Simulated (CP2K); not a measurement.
**GFN0-xTB run of AlGeNH4 (SMILES [NH]1[AlH][GeH2]1)**

Aim: the energy difference between two shapes of AlGeNH4 at GFN0-xTB, from 2 runs. 

The calculation is run with CP2K 2026.2.

4 further runs of the same task are left out: 1 that didn't finish, 3 set aside as unsound or not needed.

## 1. The system as given

AlGeNH4: 7 atoms, total charge 0, spin state singlet. SMILES: `[NH]1[AlH][GeH2]1`. Geometry: a GFN2-xTB relaxation, a rough one for these elements and not checked as a minimum.

Bond lengths: N1–Al2 1.730 Å, Al2–Ge3 2.421 Å, N1–H4 1.011 Å, Al2–H5 1.548 Å, Ge3–H6 1.567 Å, Ge3–H7 1.567 Å. Angles: N1–Al2–Ge3 57.5°, N1–Al2–H5 158.9°, Ge3–Al2–H5 143.6°, Al2–N1–H4 151.7°, Al2–Ge3–H6 127.6°, Al2–Ge3–H7 128.5°, H6–Ge3–H7 96.5°. A long bond or contact: N1–Ge3 2.087 Å.

## 2. Energy and gradient at GFN0-xTB

molecule.inp reads:

```
&GLOBAL
  PROJECT_NAME molecule
  RUN_TYPE ENERGY_FORCE
  PRINT_LEVEL MEDIUM
&END

&FORCE_EVAL
  METHOD QS
  &DFT
    # Quickstep
    &QS
      METHOD XTB
      EPS_DEFAULT 1.0E-10
      &XTB
        GFN_TYPE 0
        CHECK_ATOMIC_CHARGES F
      &END
    &END
    &POISSON
      PERIODIC NONE
      POISSON_SOLVER ANALYTIC
    &END
    &SCF
      SCF_GUESS ATOMIC
      EPS_SCF 1.0E-06
      MAX_SCF 150
      ADDED_MOS 8
      &DIAGONALIZATION
        ALGORITHM STANDARD
      &END
      &MIXING
        METHOD DIRECT_P_MIXING
        ALPHA 0.4
      &END
      &SMEAR ON
        METHOD FERMI_DIRAC
        ELECTRONIC_TEMPERATURE [K] 300
      &END
    &END
    # extra output
    &PRINT
      &MOMENTS
        PERIODIC F
        REFERENCE COM
        MAX_MOMENT 1
      &END
      &MO ON
        ENERGIES T
        OCCUPATION_NUMBERS T
        NDIGITS 6
        &EACH
          QS_SCF 0
        &END
        ADD_LAST NUMERIC
      &END
      &HIRSHFELD OFF
      &END
    &END
  &END
  &SUBSYS
    &CELL
      ABC 12.7 12.7 14.8
      PERIODIC NONE
    &END
    &COORD
      N     -0.721600    -0.596460    -0.442850
      Al     0.137960     0.562910    -1.396860
      Ge     0.554310     0.259790     0.969190
      H     -1.410160    -1.329730    -0.340590
      H      0.562970     1.377270    -2.643340
      H     -0.373530     0.670640     2.163310
      H      1.250060    -0.944430     1.691140
    &END
    &TOPOLOGY
      &CENTER_COORDINATES
      &END
    &END
  &END
  &PRINT
    &FORCES ON
    &END
  &END
&END
```

The run is started by

```bash
$ OMP_NUM_THREADS=1 cp2k.psmp -i molecule.inp -o molecule.out
```

Standard output:

```text
CP2K| version string:                                       CP2K version 2026.2
[...]
 GLOBAL| Method name                                                        CP2K
[...]
 GLOBAL| Run type                                                   ENERGY_FORCE
[...]
                             - Atoms:                                          7
[...]
                             - Spherical basis functions:                     30
[...]
 Number of electrons:                                                         16
[...]
  Fermi energy:                                                -0.32210199509640
[...]
 TB_DIPOLE| Moment [Debye]          2.66941771       3.85259124      -3.90653370
 TB_DIPOLE| Derivative [a.u.]       0.00000000       0.00000000       0.00000000
[...]
 ENERGY| Total FORCE_EVAL ( QS ) energy [hartree]             -8.528792515109707
 FORCES| Atomic forces [hartree/bohr]
 FORCES|   Atom     x               y               z               |f|
 FORCES|      1 -1.31038181E-02 -1.49234306E-02  5.10341259E-03   2.05052103E-02
 FORCES|      2  1.54792357E-02  1.66682938E-02 -3.71877653E-03   2.30492528E-02
 FORCES|      3  7.03317581E-03  8.39416643E-03 -3.53499789E-03   1.15075541E-02
 FORCES|      4  3.28620701E-04 -8.72991490E-04  4.36413157E-03   4.46270658E-03
 FORCES|      5 -3.35211017E-03 -5.58585523E-03  7.14703342E-03   9.67049678E-03
 FORCES|      6  2.03198015E-03 -7.02615191E-03 -6.09429430E-03   9.52030341E-03
 FORCES|      7 -8.41708409E-03  3.34596895E-03 -3.26650886E-03   9.62875345E-03
 FORCES| Sum     3.29597460E-17  1.20563282E-16  9.06393016E-17
 FORCES| Total atomic force                                       1.54393435E-16
[...]
```

It took 0.4 s on 1 thread of Arm Neoverse N1, shared host; peak memory 0.14 GiB.

## 3. The distorted shape at the same level

job.inp reads:

```
&GLOBAL
 PROJECT job
 RUN_TYPE ENERGY_FORCE
 PRINT_LEVEL MEDIUM
&END GLOBAL
&FORCE_EVAL
 METHOD QUICKSTEP
 &DFT
  CHARGE 0
  MULTIPLICITY 1
  &QS
   METHOD XTB
   EPS_DEFAULT 1.0E-10
   &XTB
    GFN_TYPE 0
    CHECK_ATOMIC_CHARGES F
   &END XTB
  &END QS
  &POISSON
   PERIODIC NONE
   POISSON_SOLVER ANALYTIC
  &END POISSON
  ! SCF settings
  &SCF
   SCF_GUESS ATOMIC
   EPS_SCF 1.0E-06
   MAX_SCF 150
   ADDED_MOS 8
   &DIAGONALIZATION
    ALGORITHM STANDARD
   &END DIAGONALIZATION
   &MIXING
    METHOD DIRECT_P_MIXING
    ALPHA 0.4
   &END MIXING
   &SMEAR ON
    METHOD FERMI_DIRAC
    ELECTRONIC_TEMPERATURE [K] 300
   &END SMEAR
  &END SCF
  ! extra output
  &PRINT
   &MOMENTS
    PERIODIC F
    REFERENCE COM
    MAX_MOMENT 1
   &END MOMENTS
   &MO ON
    ENERGIES T
    OCCUPATION_NUMBERS T
    NDIGITS 6
    &EACH
     QS_SCF 0
    &END EACH
    ADD_LAST NUMERIC
   &END MO
   &HIRSHFELD OFF
   &END HIRSHFELD
  &END PRINT
 &END DFT
 ! atoms, cell and kinds
 &SUBSYS
  ! vacuum box
  &CELL
   ABC [angstrom] 12.7 12.7 14.9
   PERIODIC NONE
  &END CELL
  &COORD
   N     -0.690063    -0.603424    -0.449685
   Al     0.140995     0.556220    -1.403106
   Ge     0.563528     0.254170     0.979069
   H     -1.408532    -1.337473    -0.344202
   H      0.589631     1.403941    -2.662251
   H     -0.339041     0.706284     2.199920
   H      1.250371    -0.932997     1.735830
  &END COORD
  &TOPOLOGY
   &CENTER_COORDINATES
   &END CENTER_COORDINATES
  &END TOPOLOGY
 &END SUBSYS
 ! extra output
 &PRINT
  &FORCES ON
  &END FORCES
 &END PRINT
&END FORCE_EVAL
```

The run is started by

```bash
$ OMP_NUM_THREADS=1 cp2k.psmp -i job.inp > job.out 2>&1
```

Standard output:

```text
CP2K| version string:                                       CP2K version 2026.2
[...]
 GLOBAL| Method name                                                        CP2K
[...]
 GLOBAL| Run type                                                   ENERGY_FORCE
[...]
                             - Atoms:                                          7
[...]
                             - Spherical basis functions:                     30
[...]
 Number of electrons:                                                         16
[...]
  Fermi energy:                                                -0.32424737361010
[...]
 TB_DIPOLE| Moment [Debye]          2.40491429       3.63132521      -3.93812153
 TB_DIPOLE| Derivative [a.u.]       0.00000000       0.00000000       0.00000000
[...]
 ENERGY| Total FORCE_EVAL ( QS ) energy [hartree]             -8.525573240836904
 FORCES| Atomic forces [hartree/bohr]
 FORCES|   Atom     x               y               z               |f|
 FORCES|      1 -2.70595834E-02 -2.92177311E-02  1.02078320E-02   4.11107857E-02
 FORCES|      2  2.00089713E-02  2.25854941E-02 -8.35247268E-03   3.13085815E-02
 FORCES|      3  7.03874086E-03  1.12375116E-02 -2.77203034E-03   1.35465750E-02
 FORCES|      4  1.07305506E-02  9.36802302E-03  2.60347971E-03   1.44804239E-02
 FORCES|      5 -4.85867888E-03 -8.40024966E-03  1.11774763E-02   1.48022610E-02
 FORCES|      6  2.41022947E-03 -8.13478877E-03 -8.88289890E-03   1.22837245E-02
 FORCES|      7 -8.27022993E-03  2.56174081E-03 -3.98138608E-03   9.52946243E-03
 FORCES| Sum     1.52655666E-16  4.11996826E-17  7.80625564E-18
 FORCES| Total atomic force                                       1.58310151E-16
[...]
```

It took 0.38 s on 1 thread of Arm Neoverse N1, shared host; peak memory 0.14 GiB.

## 4. Summary of results

At GFN0-xTB:

| quantity | value |
| --- | --- |
| first shape: total energy | -8.52879 Eh |
| first shape: dipole moment (from atomic charges alone) | 6.10 D |
| first shape: HOMO energy | -11.43 eV |
| first shape: LUMO energy | -7.87 eV |
| first shape: HOMO–LUMO gap | 3.56 eV |
| first shape: dispersion energy | -4.30 kJ/mol |
| first shape: largest force on an atom | 1.185 eV/Å |
| distorted shape: total energy | -8.52557 Eh |
| distorted shape: dipole moment (from atomic charges alone) | 5.87 D |
| distorted shape: HOMO energy | -11.39 eV |
| distorted shape: LUMO energy | -7.93 eV |
| distorted shape: HOMO–LUMO gap | 3.46 eV |
| distorted shape: dispersion energy | -4.28 kJ/mol |
| distorted shape: largest force on an atom | 2.114 eV/Å |
| energy change with the atoms displaced | 0.088 eV |

In words: With the atoms displaced the energy rises by 0.09 eV (2.0 kcal/mol). The first shape isn't relaxed at this level, so the change isn't measured from a minimum. The largest force (first shape) is 1.19 eV/Å: the shape isn't a stationary point for this species at this level. The dipole (first shape) comes from point charges on the atoms alone, without atomic dipoles, so it is partial. The dipole (distorted shape) comes from point charges on the atoms alone, without atomic dipoles, so it is partial.
